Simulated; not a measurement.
# EuPtSi3: the cost of one run

Program: an electronic-structure code. Level of theory: DFT PBE+U (U_eff = 6 eV on Eu 4f), scalar-relativistic, plane waves, PAW. These are calculated values, not measurements.

### 1 The structure to begin with

Symmetry: I4mm, No. 107, tetragonal system. Conventional cell: a = 4.324 Å, b = 4.324 Å, c = 9.864 Å, α = 90.00°, β = 90.00°, γ = 90.00°. Eu (site symmetry 4mm) has 12 Si at 3.21 to 3.35 Å and 5 Pt at 3.38 to 3.49 Å as nearest neighbours. Si (site symmetry 2mm) has 2 Pt at 2.43 Å and 2 Si at 2.56 Å and 4 Eu at 3.21 to 3.35 Å as nearest neighbours. Around Si (site symmetry 4mm) lie 1 Pt at 2.43 Å and 4 Si at 2.56 Å and 4 Eu at 3.21 Å. Around Pt (site symmetry 4mm) lie 5 Si at 2.43 Å.

As a file:

```cif
data_structure
_symmetry_space_group_name_H-M 'I4mm'
_symmetry_Int_Tables_number 107
_cell_length_a 4.3235
_cell_length_b 4.3235
_cell_length_c 9.8639
_cell_angle_alpha 90.000
_cell_angle_beta 90.000
_cell_angle_gamma 90.000
_cell_volume 184.38
loop_
_atom_site_label
_atom_site_type_symbol
_atom_site_symmetry_multiplicity
_atom_site_Wyckoff_symbol
_atom_site_fract_x
_atom_site_fract_y
_atom_site_fract_z
_atom_site_occupancy
Eu1 Eu 2 a 0.50000 0.50000 0.07829 1
Si1 Si 4 b 0.00000 0.50000 0.33829 1
Si2 Si 2 a 0.50000 0.50000 0.47807 1
Pt1 Pt 2 a 0.00000 0.00000 0.22486 1
```

This cell comes from an earlier session at PBE+U (U_eff = 6 eV on Eu 4f): 18.438 Å³/atom at 0.00 GPa, on a 14×14×14 mesh.

### 2 Coarse mesh, to find the state of the open shells

Contents of input.yaml:

```yaml
crystal:
  lattice:
    - [4.3235205649, 0.0, 0.0]
    - [0.0, 4.3235205649, 0.0]
    - [0.0, 0.0, 9.8639136581]
  atoms:
    - { symbol: Eu, position: [0.0, 0.0, 0.5782920126], spin: 7.0 }
    - { symbol: Si, position: [0.0, 0.5, 0.3382875194] }
    - { symbol: Si, position: [0.5, 0.0, 0.3382875194] }
    - { symbol: Si, position: [0.0, 0.0, 0.9780742224] }
    - { symbol: Pt, position: [0.0, 0.0, 0.2248557261] }
    - { symbol: Eu, position: [0.5, 0.5, 1.0782920126], spin: 7.0 }
    - { symbol: Si, position: [0.5, 1.0, 0.8382875194] }
    - { symbol: Si, position: [1.0, 0.5, 0.8382875194] }
    - { symbol: Si, position: [0.5, 0.5, 1.4780742224] }
    - { symbol: Pt, position: [0.5, 0.5, 0.7248557261] }
basis:
  ecutwfc: 420
  ecutrho_ratio: 4
kpoints:
  mp_grid: { grid: [3, 3, 2] }
hamiltonian:
  xc: pbe
  hubbard: { sites: [{ species: Eu, l: f, u_eff: 6.0 }] }
scf:
  occupations: { method: gaussian, width: 0.05 }
output:
  forces: true
  stress: true
  eigenvalues: true
  populations: true
  hubbard: { sites: [{ species: Eu, l: f }] }
magnetization:
  spin_polarized: true
```

Started as:

```sh
dft run input.yaml --threads 4 --pin off --max-ram 10240MiB --backend cpu --events-out ev --progress --plain --runs-dir out
```

**Question.** How long does this run take on 4 threads of AMD EPYC (Zen 3), shared host, and how much memory does it need?

About 43 s, with a peak of 0.73 GiB.
